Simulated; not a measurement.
# TiCuS2 (NaFeO2 type): one cell, many starting occupations, part 3 of 4

Aim: start the open shells of TiCuS2 (NaFeO2 type) from different occupation matrices at one fixed cell, and see in which states the SCF ends. Cell and atoms stay fixed. The cell was built by placing the elements on the sites of a structure type; the runs don't test whether it is the stable form.

DFT PBE+U (U_eff = 8 eV on Ti d), plane waves, PAW. The steps go on from the part before.

**4. Random orbitals: single harmonics, first filling**

The input, input.yaml:

```yaml
crystal:
  lattice:
    - [1.81031522, 1.04518598, 6.57213507]
    - [-1.81031522, 1.04518598, 6.57213507]
    - [0.0, -2.09037196, 6.57213507]
  atoms:
    - { symbol: Cu, position: [0.5, 0.5, 0.5] }
    - { symbol: Ti, position: [0.0, 0.0, 0.0], spin: 1.0 }
    - { symbol: S, position: [0.2667, 0.2667, 0.2667] }
    - { symbol: S, position: [0.7333, 0.7333, 0.7333] }
basis:
  ecutwfc: 420
  ecutrho_ratio: 4
kpoints:
  mp_grid: { grid: [6, 6, 6] }
hamiltonian:
  xc: pbe
  hubbard:
    sites:
      - { site: 1, l: d, u_eff: 8.0, starting_ns: [{ spin: up, occupation_matrix: s1up }, { spin: down, occupation_matrix: s1down }] }
    occupation_matrices:
      s1up:
        matrix:
          - [0.97, 0.0, 0.0, 0.0, 0.0]
          - [0.0, 0.02, 0.0, 0.0, 0.0]
          - [0.0, 0.0, 0.02, 0.0, 0.0]
          - [0.0, 0.0, 0.0, 0.02, 0.0]
          - [0.0, 0.0, 0.0, 0.0, 0.02]
      s1down:
        matrix:
          - [0.02, 0.0, 0.0, 0.0, 0.0]
          - [0.0, 0.02, 0.0, 0.0, 0.0]
          - [0.0, 0.0, 0.02, 0.0, 0.0]
          - [0.0, 0.0, 0.0, 0.02, 0.0]
          - [0.0, 0.0, 0.0, 0.0, 0.02]
    ns_hold: { iters: 5 }
scf:
  occupations: { method: gaussian, width: 0.05 }
  lower_state_search: "off"
  max_iter: 150
output:
  forces: true
  stress: true
  eigenvalues: true
  populations: true
  hubbard: { sites: [{ site: 1, l: d }] }
  write_density: true
  write_potential: true
  elf: true
  volumetric_format: npy
magnetization:
  spin_polarized: true
```

The typed matrices put 0.97 on the chosen orbitals and 0.02 on the others, and are held for 5 cycles.

Started as:

```sh
$ dft run input.yaml --threads 2 --pin off --max-ram 3072MiB --backend cpu --events-out ev --progress --plain --runs-dir out
```

The log of the run:

```text
Warning: RAYON_NUM_THREADS=2 ignored (pool sized by the plan → 2); use --threads N
basis.fft_grid_basis auto: the FFT boxes are laid along the combinations [[1, -1, 0], [0, 1, 0], [0, -1, 1]] of the cell's own vectors, 3.621, 6.897 and 3.621 Å long. The dense box has 25×48×25 points. Along the cell's own vectors, as sized, it would have 48×48×48, 3.69 times as many. Of the 12 symmetry operations that the crystal satisfies within crystal.symmetry.tolerance (time reversal apart; of a slab, those that keep its plane) the dense box along the cell's own vectors carries 12, and the one as laid loses 8 of those. basis.fft_grid_basis: typed keeps the cell's own vectors: state it where this run's energies or levels are differenced outside the engine with another run's, or held beside a run that keeps those vectors. Those combinations have planes normal to reciprocal vector 3, as the cell's own vectors have. Each planar average written beside output.write_density, output.write_potential has a row for each plane of the box: 25. The volumetric files lie along those combinations, not along the cell's own vectors: a cube or XSF file states them, and fields.json those of NumPy files.
Cu: projections on atomic orbitals take those of the free atom [Ne] 3s2 3p6 3d10 4s1, of charge +0.00 (hamiltonian.pseudopotentials.projection_atoms); the dataset's partial waves leave at most 2.0e-6 of an orbital's norm unspanned inside its sphere
Ti: projections on atomic orbitals take those of the free atom [Ne] 3s2 3p6 3d2 4s2, of charge +0.00 (hamiltonian.pseudopotentials.projection_atoms); the dataset's partial waves leave at most 4.1e-7 of an orbital's norm unspanned inside its sphere
S: projections on atomic orbitals take those of the free atom [Ne] 3s2 3p4, of charge +0.00 (hamiltonian.pseudopotentials.projection_atoms); the dataset's partial waves leave at most 1.6e-7 of an orbital's norm unspanned inside its sphere
Engine: dft, aarch64-unknown-linux-gnu
Pseudopotentials: kind: paw
Pseudopotential: Cu, paw, valence charge 19, recommended cutoff 420 eV (normal), Cu.paw
Pseudopotential: Ti, paw, valence charge 12, recommended cutoff 420 eV (normal), Ti.paw
Pseudopotential: S, paw, valence charge 6, recommended cutoff 420 eV (normal), S.paw
Functional definition: PBE
  parameter kappa = 0.804
  parameter beta = 0.06672455060314922
  exchange = pbe_x(kappa = kappa, mu = beta*pi^2/3)
  correlation = pbe_c(beta = beta)
Crystal: 4 atoms, lattice volume = 74.611 Å³
Basis set: ecut = 420 eV, 1449 PW (Γ), FFT grids on a1−a2, a2, −a2+a3, exchange–correlation on 50×96×50 points (8 copies of the dense FFT grid, shifted against one another)
Bands: 27, of which v1, the nominal top of the filled ones, is band 22 counted from 1 (21 counted from 0)
Symmetry: 12 space group operations
Space group: R-3m (ITA 166), of the structure as read, at distance tolerance 4.2e-5 Å
Magnetic group: BNS 166.97 (UNI 1327), of the structure as read, at distance tolerance 4.2e-5 Å
k-points: 32 of 216
Non-local potential: Cu, projectors of the file, l = 0: 3, l = 1: 2, l = 2: 3, l = 3: 1
Non-local potential: Ti, projectors of the file, l = 0: 3, l = 1: 2, l = 2: 3, l = 3: 1
Non-local potential: S, projectors of the file, l = 0: 2, l = 1: 2, l = 2: 2
PAW form: soft (Blöchl's): semilocal exchange-correlation on the pseudo side does not see the compensation charge
PAW one-centre angular grid: Cu, 590 points (default); XC on 64 Gauss nodes
PAW one-centre angular grid: Ti, 590 points (default); XC on 64 Gauss nodes
PAW one-centre angular grid: S, 110 points (default); XC on 64 Gauss nodes
Initial density: superposition of atomic densities (chi_scale 0.1, normalization cell, long waves kept (reshape's long-wave potential 0.09 eV rms))
Starting moments: Σ|m| = 1 μB on 1 of 4 sites
Initial wavefunctions: pseudopotential atomic-orbital guess
Functional: x = pbe(κ = 0.804, μ = 0.2195149727645171), c = pbe(β = 0.06672455060314922)
SCF iter   1: F=—  HF=-10926.356664 eV  |F-HF|=—  |Δ(HF+E_count)|=         —  Δρ=4.75e-2 (↑4.75e-2 ↓3.36e-2)  dr2=7.33e0  dr2_m=2.20e-1  M=1.000 μB ∫|m|=1.127 μB  β_m=1.00  ethr=3.10e-3  ⟨swp⟩=5.4  Hψ=6987  notcnv=0
preconditioner: auto → Resta (q_TF=auto, 2.489 Å⁻¹)  ε∞=12.4  [insulator: Δε(μ)=0.321 eV  Ē_g=6.623 eV  σ=0.050 eV  W_gap=1.00  n_scr=22 (ndim 8)  ℏωp=22.3 eV  f_vac=0.000  D(μ)=0.00/eV (n_scr^D=0)  ε∞_Penn≈12.4]
spin=Collinear: Resta preconditioning applied to the charge; magnetization (m = ρ↑ − ρ↓) channel mixes plain (no charge-response kernel on spin).
SCF iter   2: F=—  HF=-10925.892762 eV  |F-HF|=—  |Δ(HF+E_count)|=   4.64e-1  Δρ=2.65e-2 (↑2.65e-2 ↓2.11e-2)  dr2=1.96e0  dr2_m=1.38e-2  M=1.000 μB ∫|m|=1.093 μB  β_m=1.00  ethr=3.10e-3  ⟨swp⟩=2.2  Hψ=3290  notcnv=0  defer=80
SCF iter   3: F=—  HF=-10925.583304 eV  |F-HF|=—  |Δ(HF+E_count)|=   3.09e-1  Δρ=1.46e-2 (↑1.46e-2 ↓1.29e-2)  dr2=1.18e0  dr2_m=2.55e-3  M=1.000 μB ∫|m|=1.104 μB  β_m=1.00  ethr=3.10e-3  ⟨swp⟩=2.0  Hψ=2835  notcnv=0  defer=86
SCF iter   4: F=—  HF=-10925.378180 eV  |F-HF|=—  |Δ(HF+E_count)|=   2.05e-1  Δρ=3.98e-3 (↑3.98e-3 ↓3.91e-3)  dr2=5.65e-2  dr2_m=1.47e-4  M=1.000 μB ∫|m|=1.105 μB  β_m=1.00  ethr=2.74e-3  ⟨swp⟩=2.3  Hψ=2620  notcnv=0  defer=86
SCF iter   5: F=—  HF=-10925.394724 eV  |F-HF|=—  |Δ(HF+E_count)|=   1.65e-2  Δρ=5.50e-3 (↑5.50e-3 ↓5.33e-3)  dr2=5.37e-2  dr2_m=5.35e-5  M=1.000 μB ∫|m|=1.099 μB  β_m=0.30  ethr=1.31e-4  ⟨swp⟩=2.2  Hψ=3807  notcnv=0  defer=88
SCF iter   6: F=—  HF=-10925.394392 eV  |F-HF|=—  |Δ(HF+E_count)|=   3.33e-4  Δρ=2.24e-3 (↑2.24e-3 ↓2.04e-3)  dr2=1.16e-2  dr2_m=3.30e-5  M=1.000 μB ∫|m|=1.097 μB  β_m=0.30  ethr=1.25e-4  ⟨swp⟩=2.0  Hψ=2216  notcnv=0  defer=88
Mixer restart at iter 6: flushing history
SCF iter   7: F=—  HF=-10925.719869 eV  |F-HF|=—  |Δ(HF+E_count)|=         —  Δρ=3.42e-3 (↑3.42e-3 ↓2.67e-3)  dr2=5.19e-2  dr2_m=1.16e-4  M=1.000 μB ∫|m|=1.114 μB  β_m=1.00  ethr=2.70e-5  ⟨swp⟩=3.8  Hψ=3270  notcnv=0  defer=89
SCF iter   8: F=—  HF=-10925.925581 eV  |F-HF|=—  |Δ(HF+E_count)|=   2.06e-1  Δρ=4.01e-3 (↑4.01e-3 ↓3.19e-3)  dr2=8.43e-2  dr2_m=1.24e-4  M=1.000 μB ∫|m|=1.130 μB  β_m=1.00  ethr=2.70e-5  ⟨swp⟩=2.5  Hψ=3282  notcnv=0  defer=78
SCF iter   9: F=—  HF=-10926.088436 eV  |F-HF|=—  |Δ(HF+E_count)|=   1.63e-1  Δρ=8.17e-3 (↑8.17e-3 ↓6.37e-3)  dr2=3.17e-1  dr2_m=5.99e-4  M=1.000 μB ∫|m|=1.157 μB  β_m=1.00  ethr=2.70e-5  ⟨swp⟩=2.9  Hψ=2976  notcnv=0  defer=73
[... 7 lines left out ...]
spin-set hold released at iteration 15 (site moments' squared step at or under half its running peak, from the soft ceiling on): the magnetisation degrees of freedom join the quasi-Newton model from the next iteration; the mixer history was flushed
[... 1 line left out ...]
SCF iter  17: F=—  HF=-10926.158417 eV  |F-HF|=—  |Δ(HF+E_count)|=   2.27e-2  Δρ=2.09e-3 (↑2.09e-3 ↓2.07e-3)  dr2=1.16e-2  dr2_m=5.31e-4  M=1.000 μB ∫|m|=1.272 μB  β_m=0.44  ethr=2.70e-5  ⟨swp⟩=3.0  Hψ=3700  notcnv=0  defer=75
SCF iter  18: F=—  HF=-10926.163133 eV  |F-HF|=—  |Δ(HF+E_count)|=   4.72e-3  Δρ=2.11e-3 (↑2.11e-3 ↓1.14e-3)  dr2=4.08e-3  dr2_m=3.24e-4  M=1.000 μB ∫|m|=1.264 μB  β_m=0.58  ethr=2.69e-5  ⟨swp⟩=2.3  Hψ=2717  notcnv=0  defer=76
SCF iter  19: F=—  HF=-10926.167947 eV  |F-HF|=—  |Δ(HF+E_count)|=   4.81e-3  Δρ=1.16e-3 (↑1.16e-3 ↓4.96e-4)  dr2=2.37e-3  dr2_m=8.41e-5  M=1.000 μB ∫|m|=1.256 μB  β_m=0.76  ethr=9.50e-6  ⟨swp⟩=2.0  Hψ=3236  notcnv=0  defer=76
SCF iter  20: F=—  HF=-10926.168341 eV  |F-HF|=—  |Δ(HF+E_count)|=   3.95e-4  Δρ=2.45e-4 (↑2.45e-4 ↓5.36e-5)  dr2=6.88e-5  dr2_m=9.54e-6  M=1.000 μB ∫|m|=1.250 μB  β_m=0.88  ethr=5.50e-6  ⟨swp⟩=2.1  Hψ=3041  notcnv=0  defer=76
SCF iter  21: F=—  HF=-10926.168382 eV  |F-HF|=—  |Δ(HF+E_count)|=   4.09e-5  Δρ=8.29e-5 (↑4.59e-5 ↓8.29e-5)  dr2=6.29e-6  dr2_m=1.37e-6  M=1.000 μB ∫|m|=1.246 μB  β_m=0.94  ethr=1.60e-7  ⟨swp⟩=2.1  Hψ=2822  notcnv=0  defer=75
SCF iter  22: F=—  HF=-10926.168390 eV  |F-HF|=—  |Δ(HF+E_count)|=   7.83e-6  Δρ=2.56e-5 (↑2.56e-5 ↓1.68e-5)  dr2=1.61e-7  dr2_m=2.62e-7  M=1.000 μB ∫|m|=1.243 μB  β_m=0.97  ethr=1.46e-8  ⟨swp⟩=2.1  Hψ=2531  notcnv=0  defer=75
SCF iter  23: F=—  HF=-10926.168391 eV  |F-HF|=—  |Δ(HF+E_count)|=   1.34e-6  Δρ=1.27e-5 (↑1.27e-5 ↓1.20e-5)  dr2=2.34e-7  dr2_m=3.15e-8  M=1.000 μB ∫|m|=1.241 μB  β_m=0.99  ethr=2.33e-10  ⟨swp⟩=14.3  Hψ=12530  notcnv=0
iter 24 met the thresholds in force, and the SCF goes on: an eigenvalue changes by 0.62 meV, over its tolerance of 0.50 meV (output.eigenvalues, Limitations)
SCF iter  24: F=-10926.168391 eV  HF=-10926.168391 eV  |F-HF|=8.97e-9  |Δ(HF+E_count)|=   1.40e-7  Δρ=3.49e-6 (↑3.39e-6 ↓3.49e-6)  dr2=2.65e-8  dr2_m=5.89e-10  M=1.000 μB ∫|m|=1.241 μB  β_m=0.99  ethr=2.33e-10  ⟨swp⟩=6.8  Hψ=10773  notcnv=0
SCF iter  25: F=-10926.168391 eV  HF=-10926.168391 eV  |F-HF|=1.13e-9  |Δ(HF+E_count)|=   5.24e-9  Δρ=1.55e-6 (↑1.55e-6 ↓1.40e-6)  dr2=4.63e-9  dr2_m=1.77e-10  M=1.000 μB ∫|m|=1.241 μB  ethr=6.16e-11  ⟨swp⟩=5.5  Hψ=9243  notcnv=0
SCF 1 converged in 25 iterations: F = -10926.168391 eV  dr2 = 4.63e-9
SCF converged after 25 iterations
an eigenvalue changed by more than its tolerance at an iteration that met the thresholds in force, so the SCF went on 1 time: the last check found none over its tolerance
Magnetization: 1.0000 μB (22.0000 up, 21.0000 down)
Absolute magnetization: 1.2406 μB (∫|ρ↑−ρ↓|, with the PAW one-centre terms)
Spin contamination: 0.0176 ħ² per cell (⟨S²⟩ above its minimum at these occupations)
Per-site moments (μB) at R_I (Å): [(-0.0056079069797510955, 1.185506146200361), (0.9036945025671564, 1.0184361873816705), (-0.041868220557938145, 1.018436187381671), (-0.0418682205579381, 1.0184361873816705)]
Free energy (F): -10926.168391 eV
Harris-Foulkes:  -10926.168391 eV  (|F-HF|=1.13e-9)
Internal energy: -10926.168391 eV  (E = F + TS)
E sigma→0 (E₀):  -10926.168391 eV
Fermi energy:    9.404882 eV
--- Per-component energies (eV) ---
  E_band       = -676.839374
  E_kinetic    = 786.771806
  E_local      = -6740.976666  (includes V_loc(G=0)·N_el)
  E_nonlocal   = 477.256624
  E_hartree    = 2939.392490
  E_xc         = -378.602212
  E_vxc        = -408.637674  (∫ρ·V_xc dr)
  E_hubbard    = 4.113217  (on-site DFT+U / exact-exchange correction)
  E_vhub       = -1.011333  (the Hubbard potential's part of the band-sum identity)
  E_paw        = -3930.921928  (= ΣΔE_a)
  E_vpaw       = -669.033224  (= ΣTr[D̂ρ^β])
  E_aug_tail   = 0.000411  (compensation charges beyond the density's cutoff)
  E_ewald      = -4083.202133
  E_smearing   = -0.000000  (= −TS)
  E_closure    = -0.000000  (closes the sum)
  Σ components = -10926.168391   (vs F -10926.168391, Δ=0.00e0)
--- Specified on-site occupations, and those of the state reported ---
  electrons in the specified blocks: 1.1500 specified, 2.3094 found
  site 1 (l=d) ↑: largest change of an orbital's occupation 0.2825; electrons 1.0500 specified, 1.7067 found; spectral distance 0.4033
  site 1 (l=d) ↓: largest change of an orbital's occupation 0.2114; electrons 0.1000 specified, 0.6027 found; spectral distance 0.3027
--- Forces (eV/Å), atoms counted from 1 ---
  atom   1  Cu     0.00000000     0.00000000     0.00000000
  atom   2  Ti    -0.00000000     0.00000000    -0.00000000
  atom   3  S     -0.00000000     0.00000000    -2.27466837
  atom   4  S      0.00000000    -0.00000000     2.27466837
  max |Σ_I F_I| component: 4.63e-18 eV/Å
--- Stress (GPa, compression-positive) ---
        6.729234       0.000000      -0.000000
        0.000000       6.729234       0.000000
       -0.000000       0.000000       0.688965
  P = ⅓ Tr σ = 4.7158 GPa (47.158 kbar)
--- Band table (eV; the first three rows and the last of 64) ---
  k-point 0 ↑: bands = ["-101.7981", "-59.2321", "-59.2315", "-59.2315", "-50.0966", "-26.4192", "-26.4192", "-26.0354", "-5.0039", "-3.4741", "1.6961", "5.6564", "5.7236", "5.7236", "7.2915", "7.7931", "7.8364", "7.8364", "7.9288", "7.9288", "8.0107", "8.0107", "10.5741", "11.7437", "11.7437", "12.4104", "12.4104"]
  k-point 1 ↑: bands = ["-101.7980", "-59.2320", "-59.2317", "-59.2316", "-50.0940", "-26.4365", "-26.4230", "-26.0322", "-4.7253", "-3.3902", "2.0535", "5.0643", "5.6880", "5.7728", "6.5342", "7.1546", "7.3975", "7.7845", "7.9047", "7.9160", "8.1598", "8.5023", "10.7672", "11.7402", "11.9548", "12.0881", "12.2392"]
  k-point 2 ↑: bands = ["-101.7978", "-59.2321", "-59.2319", "-59.2317", "-50.0893", "-26.4701", "-26.4308", "-26.0261", "-4.0462", "-3.2699", "2.9508", "4.2150", "4.5810", "5.9136", "5.9658", "6.6225", "6.7088", "7.7146", "8.0274", "8.0545", "8.2043", "8.4382", "10.6271", "11.4929", "11.7781", "12.8583", "13.1167"]
  k-point 31 ↓: bands = ["-101.8069", "-59.2472", "-59.2372", "-59.2372", "-49.1539", "-25.7393", "-25.7393", "-24.5795", "-4.8708", "-3.6932", "4.6187", "5.0822", "6.1575", "6.1575", "7.2270", "7.2270", "7.7535", "7.8766", "7.8766", "8.6200", "8.6200", "12.1707", "12.1707", "12.2197", "13.0134", "13.0134", "13.4372"]
Occupation matrices written to <dir>
--- Löwdin populations: 4 sites ---
  site symbol       q [e]    m [muB]
     0     Cu     18.4462     0.0022
     1     Ti     10.8693     1.1207
     2      S      6.7391    -0.0676
     3      S      6.7391    -0.0676
  spilling = 0.004797 (of n_electrons = 43.000000)
--- Occupation matrices: 1 shell (run DFT+U table (all-electron-ortho-atomic); ε = 1.62e-3) ---
  Ti1 d_3D: site group D3d (-3m)
  Ti1 d_3D up     Tr n = 1.7067  λ = 0.056 0.056 0.302 0.302 0.989  [2× x2-y2 0.27 (T2g 0.98) Eg(1.00) | 2× xz 0.27 (Eg 0.98) Eg(1.00) | z2 1.00 (T2g 1.00) A1g(1.00)]
  Ti1 d_3D dn     Tr n = 0.6027  λ = 0.038 0.051 0.051 0.231 0.231  [z2 1.00 (T2g 1.00) A1g(1.00) | 2× x2-y2 0.29 (T2g 0.99) Eg(1.00) | 2× xz 0.29 (Eg 0.99) Eg(1.00)]
  specified occupation → Ti1 d_3D up: matrix, ‖Δ‖_F = 0.4033, Tr Δ = -0.6567, displaced = 0.3284, d_λ = 0.4033; orbital distance = 0.0000
  specified occupation → Ti1 d_3D dn: matrix, ‖Δ‖_F = 0.3027, Tr Δ = -0.5027, displaced = 0.2514, d_λ = 0.3027; orbital distance = 0.0000
  Tr n, λ and their labels are of the run-group-symmetrised matrices; stabiliser: 12 of 24 elements of G0×{1,Θ} (closed), max defect 7.5e-16 at τ = 3.4e-4
```

It took 27 s on 2 threads of Arm Neoverse N1, shared host; peak memory 0.5 GiB.

Result: a gap on the mesh of 1.39 eV, pressure 4.7 GPa, moments in spheres Ti 0.90 μB, largest force component 2.27 eV/Å, 12 symmetry operations imposed.

How the shells are filled (orbitals counted by the eigenvalues of the occupation matrices):

```tsv
shell	channel	electrons	over 0.8	0.2 to 0.8	under 0.2
Ti 3d (atom 2)	up	1.71	1	2	2
Ti 3d (atom 2)	down	0.60	0	2	3
```

The maps below are laid out on this run's own conventional cell (a, b, c = 3.621, 3.621, 19.716 Å).

Density in a lattice plane of the grid's cell (edges 3.62 and 19.72 Å, at 0.000 of the third edge), which holds Cu and Ti and S.

Values in e/Å³, 12 rows by 6 columns:
```
 0.07  0.10  0.24  0.37  0.24  0.10
 0.04  0.05  0.13  0.23  0.15  0.05
 0.71  1.02  0.24  0.08  0.24  1.02
 0.21  0.18  0.19  0.28  0.18  0.18
 0.06  0.09  0.24  0.39  0.24  0.09
58.84  3.88  0.15  0.03  0.15  3.88
 0.06  0.09  0.24  0.39  0.24  0.09
 0.21  0.18  0.18  0.28  0.19  0.18
 0.71  1.02  0.24  0.08  0.24  1.02
 0.04  0.05  0.15  0.23  0.13  0.05
 0.07  0.10  0.24  0.37  0.24  0.10
10.13  3.46  0.19  0.15  0.19  3.46
```
Columns run along the first of these edges and rows up along the second, over one cell in 6 and 12 even steps from the bottom left corner. Atoms in the plane (fractional): Cu at (0.00, 0.50), Ti at (0.00, 0.00), S at (0.00, 0.27), S at (0.00, 0.73).

ELF in the same plane.

Ten even steps from '0' (0.00) to '9' (0.90):
```
517871
014641
000100
741014
397079
794049
111211
017971
102521
921012
112520
017971
111211
794049
397079
741014
000100
014641
517871
080108
```
Columns run along the first of these edges and rows up along the second, over one cell in 6 and 20 even steps from the bottom left corner. Atoms in the plane (fractional): Cu at (0.00, 0.50), Ti at (0.00, 0.00), S at (0.00, 0.27), S at (0.00, 0.73).

Both are smooth fields of the valence electrons: close to the nuclei they are not physical.

Spin density (up less down) in a lattice plane of the grid's cell (edges 3.62 and 19.72 Å, at 0.000 of the third edge), which holds Cu and Ti and S.

Ten even steps from ' ' (-0.03 e/Å³) to '@' (0.95 e/Å³):
```
::          
            
            
            
            
            
            
            
            
            
            
            
            
            
            
            
            
            
::          
@@--      --
```
Columns run along the first of these edges and rows up along the second, over one cell in 6 and 20 even steps from the bottom left corner. Atoms in the plane (fractional): Cu at (0.00, 0.50), Ti at (0.00, 0.00), S at (0.00, 0.27), S at (0.00, 0.73).

Maxima of ELF outside the ion cores: 0.89 in the shell around S, 0.8 Å from S; 0.88 beside S, off the lines to its neighbours, 0.8 Å from S.

(Part 3 of 4 ends here.)
